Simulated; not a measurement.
# Y2AlSi2: the cost of one run

Program: an electronic-structure code. Level of theory: DFT PBEsol, with the methods named in each step. These are calculated values, not measurements.

## Step 1: The starting structure

Symmetry: Immm, No. 71, orthorhombic system. Conventional cell: a = 4.050 Å, b = 5.748 Å, c = 8.663 Å, α = 90.00°, β = 90.00°, γ = 90.00°. Around Y (site symmetry mm2) lie 6 Si at 2.99 to 3.00 Å and 4 Al at 3.22 to 3.41 Å. Around Al (site symmetry mmm) lie 4 Si at 2.62 Å. Si (site symmetry m2m) is surrounded by 1 Si at 2.42 Å and 2 Al at 2.62 Å and 6 Y at 2.99 to 3.00 Å.

Coordinates:

```cif
data_structure
_symmetry_space_group_name_H-M 'P 1'
_symmetry_Int_Tables_number 1
_cell_length_a 5.5787
_cell_length_b 5.5787
_cell_length_c 5.5787
_cell_angle_alpha 137.433
_cell_angle_beta 117.982
_cell_angle_gamma 78.130
_cell_volume 100.83
loop_
_atom_site_label
_atom_site_type_symbol
_atom_site_fract_x
_atom_site_fract_y
_atom_site_fract_z
_atom_site_occupancy
Y1 Y 0.28855 0.78855 0.50000 1
Y2 Y 0.71145 0.21145 0.50000 1
Al1 Al 0.00000 0.00000 0.00000 1
Si1 Si 0.28980 0.50000 0.78980 1
Si2 Si 0.71020 0.50000 0.21020 1
```

Atoms are numbered in the order of the input: Y1, Y2, Al3, Si4, Si5.

## Step 2: Product relaxed, PAW

input.yaml

```yaml
crystal:
  lattice:
    - [-2.025, 2.874, 4.3315]
    - [2.025, -2.874, 4.3315]
    - [2.025, 2.874, -4.3315]
  atoms:
    - { symbol: "Y", position: [0.28855, 0.78855, 0.5] }
    - { symbol: "Y", position: [0.71145, 0.21145, 0.5] }
    - { symbol: Al, position: [0.0, 0.0, 0.0] }
    - { symbol: Si, position: [0.2898, 0.5, 0.7898] }
    - { symbol: Si, position: [0.7102, 0.5, 0.2102] }
kpoints:
  mp_grid: { grid: [10, 10, 10] }
scf:
  occupations: { method: fermi_dirac, width: 0.05 }
hamiltonian:
  xc: pbesol
  pseudopotentials: { kind: paw }
output:
  forces: true
  stress: true
  eigenvalues: true
relax:
  f_tol: 0.005
  max_steps: 50
  cell: {}
```

Command:

```sh
> dft run input.yaml --threads 2 --pin off --max-ram 5120MiB --backend cpu --events-out ev --progress --plain --runs-dir out
```

**Question.** How long does this run take on 2 threads of Arm Neoverse V1, shared host, and how much memory does it need?

About 75 s, with a peak of 0.62 GiB.
